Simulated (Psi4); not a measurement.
# M06-L/def2-TZVP (core potential, sweep point 3) run of [ICl2]− (SMILES Cl[I-]Cl)

What is the energy change on altering one bond length of [ICl2]− at M06-L/def2-TZVP (core potential, sweep point 3)? Input form: a Python script.

Program for the calculation: Psi4 1.11.

## 1. The structure to begin with

The species is [ICl2]− (3 atoms), meant as a singlet with charge -1. SMILES: `Cl[I-]Cl`. Geometry: relaxed at GFN2-xTB.

Bond lengths: I1–Cl2 2.602 Å, I1–Cl3 2.601 Å. Angles: Cl2–I1–Cl3 180.0°.

## 2. A single-point energy at M06-L/def2-TZVP (core potential, sweep point 3)

Contents of calc.py:

```python
import psi4

psi4.set_memory('1600 MB')
psi4.set_num_threads(1)
psi4.core.set_output_file('run.log', False)

m = psi4.geometry("""
-1 1
I     -0.00034015    -0.00018897    -0.00058582
Cl    -0.03543236    -0.04499438     4.91572567
Cl     0.03577252     0.04518335    -4.91513986
units au
symmetry c1
""")

psi4.set_options({
    'puream': True,
    'scf_type': 'pk',
    'dft_radial_points': 99,
    'dft_spherical_points': 590,
})

result = psi4.energy('m06-l/def2-TZVP')
print(f'total energy {result:.8f} hartree = {result * 27.211386:.5f} eV')
```

Started as:

```console
python calc.py
```

run.log:

```text
[...]
    !!!  WARNING: ECP capability is in beta. Please check occupations closely.  !!!
[...]
  Running in c1 symmetry.
[...]
  Nuclear repulsion =  202.308148449125952
[...]
  Multiplicity = 1
[...]
  Nalpha       = 30
  Nbeta        = 30
[...]
    Number of basis functions: 124
[...]
   @RKS iter   1: -1218.11419548432832   -2.29285e+00   7.22631e-03 DIIS/ADIIS
[...]
   @RKS iter   9: -1218.42351899952837   -6.82637e-08   9.15283e-07 DIIS
[...]
    Orbital Energies [Eh]
    ---------------------
    Doubly Occupied:
       1A   -100.966148     2A   -100.966011     3A     -9.195658
       4A     -9.195519     5A     -6.901639     6A     -6.901497
       7A     -6.895838     8A     -6.895838     9A     -6.895701
      10A     -6.895701    11A     -6.612240    12A     -4.656813
      13A     -4.633649    14A     -4.633649    15A     -1.725693
      16A     -1.721242    17A     -1.721242    18A     -1.703330
      19A     -1.703329    20A     -0.580940    21A     -0.569968
      22A     -0.463562    23A     -0.195388    24A     -0.125723
      25A     -0.125723    26A     -0.106257    27A     -0.103613
      28A     -0.103613    29A     -0.057640    30A     -0.057640
[...]
  @RKS Final Energy: -1218.42351899952837
   => Energetics <=
    Nuclear Repulsion Energy =            202.3081484491259516
    One-Electron Energy =               -2204.7925857178133811
    Two-Electron Energy =                 863.2242669440220197
    DFT Exchange-Correlation Energy =     -79.1633486748629309
    Empirical Dispersion Energy =           0.0000000000000000
    VV10 Nonlocal Energy =                  0.0000000000000000
    Total Energy =                      -1218.4235189995283690
[...]
 Multipole Moments:
 ------------------------------------------------------------------------------------
     Multipole            Electronic (a.u.)      Nuclear  (a.u.)        Total (a.u.)
 ------------------------------------------------------------------------------------
 L = 1.  Multiply by 2.5417464519 to convert [e a0] to [Debye]
 Dipole X            :          0.0078774           -0.0076095            0.0002679
 Dipole Y            :         -0.0142884            0.0114564           -0.0028320
 Dipole Z            :         -0.0000000            0.0000000           -0.0000000
 Magnitude           :                                                    0.0028447
[...]
```

On the terminal:

```text
total energy -1218.42351900 hartree = -33154.99269 eV
```

Run time: 11 s. Hardware: 1 thread of Intel Xeon 6975P-C (Granite Rapids), shared host; peak memory 0.78 GiB.

## 3. The distorted shape, same level

Contents of run.py:

```python
import psi4

psi4.set_memory(1600000000)
psi4.set_num_threads(1)
psi4.set_output_file('psi4.out', False)

geom = psi4.geometry("""
-1 1
I      0.01720596     0.02221373    -2.45881526
Cl    -0.03543236    -0.04499438     4.91572567
Cl     0.05331862     0.06758605    -7.37336930
units au
symmetry c1
""")

psi4.set_options({
    'puream': True,
    'scf_type': 'pk',
    'dft_radial_points': 99,
    'dft_spherical_points': 590,
})

e = psi4.energy('m06-l/def2-TZVP')
print(f'total energy {e:.8f} hartree = {e * 27.211386:.5f} eV')
```

Started as:

```console
python run.py
```

psi4.out:

```text
[...]
    !!!  WARNING: ECP capability is in beta. Please check occupations closely.  !!!
[...]
  Running in c1 symmetry.
[...]
  Nuclear repulsion =  167.613846555331008
[...]
  Multiplicity = 1
[...]
  Nalpha       = 30
  Nbeta        = 30
[...]
    Number of basis functions: 124
[...]
   @RKS iter   1: -1217.96125748112945   -2.33619e+00   7.79770e-03 DIIS/ADIIS
[...]
   @RKS iter  14: -1218.38145158424004   -2.87625e-08   2.56692e-07 DIIS
[...]
    Orbital Energies [Eh]
    ---------------------
    Doubly Occupied:
       1A   -101.032419     2A   -100.928784     3A     -9.260652
       4A     -9.156831     5A     -6.968806     6A     -6.959937
       7A     -6.959937     8A     -6.862404     9A     -6.857401
      10A     -6.857401    11A     -6.651754    12A     -4.695406
      13A     -4.673502    14A     -4.673502    15A     -1.764698
      16A     -1.760083    17A     -1.760083    18A     -1.743169
      19A     -1.743168    20A     -0.631865    21A     -0.518514
      22A     -0.507950    23A     -0.220617    24A     -0.165529
      25A     -0.165529    26A     -0.106818    27A     -0.106818
      28A     -0.077319    29A     -0.061540    30A     -0.061540
[...]
  @RKS Final Energy: -1218.38145158424004
   => Energetics <=
    Nuclear Repulsion Energy =            167.6138465553310084
    One-Electron Energy =               -2134.1246422834469740
    Two-Electron Energy =                 827.2092455851374098
    DFT Exchange-Correlation Energy =     -79.0799014412613843
    Empirical Dispersion Energy =           0.0000000000000000
    VV10 Nonlocal Energy =                  0.0000000000000000
    Total Energy =                      -1218.3814515842400397
[...]
 Multipole Moments:
 ------------------------------------------------------------------------------------
     Multipole            Electronic (a.u.)      Nuclear  (a.u.)        Total (a.u.)
 ------------------------------------------------------------------------------------
 L = 1.  Multiply by 2.5417464519 to convert [e a0] to [Debye]
 Dipole X            :         -0.1935128            0.1637863           -0.0297265
 Dipole Y            :        -18.8295118           16.0360687           -2.7934430
 Dipole Z            :          0.0000000           -0.0000000            0.0000000
 Magnitude           :                                                    2.7936012
[...]
```

Standard output:

```text
total energy -1218.38145158 hartree = -33153.84797 eV
```

Run time: 13 s. Hardware: 1 thread of Intel Xeon 6975P-C (Granite Rapids), shared host; peak memory 0.8 GiB.

## 4. What came out

At M06-L/def2-TZVP (core potential, sweep point 3):

| quantity | value |
| --- | --- |
| first shape: total energy | -1218.42352 Eh |
| first shape: HOMO energy | -1.57 eV |
| first shape: LUMO energy | 1.59 eV |
| first shape: HOMO–LUMO gap (to an unbound level, set by the basis) | 3.16 eV |
| distorted shape: total energy | -1218.38145 Eh |
| distorted shape: HOMO energy | -1.67 eV |
| distorted shape: LUMO energy | -1.00 eV |
| distorted shape: HOMO–LUMO gap | 0.68 eV |
| energy change with the I1–Cl2 bond stretched from 2.602 to 3.903 Å | 1.145 eV |

With the I1–Cl2 bond stretched from 2.602 to 3.903 Å the energy rises by 1.14 eV (26 kcal/mol). The first shape isn't relaxed at this level, so the change isn't measured from a minimum.
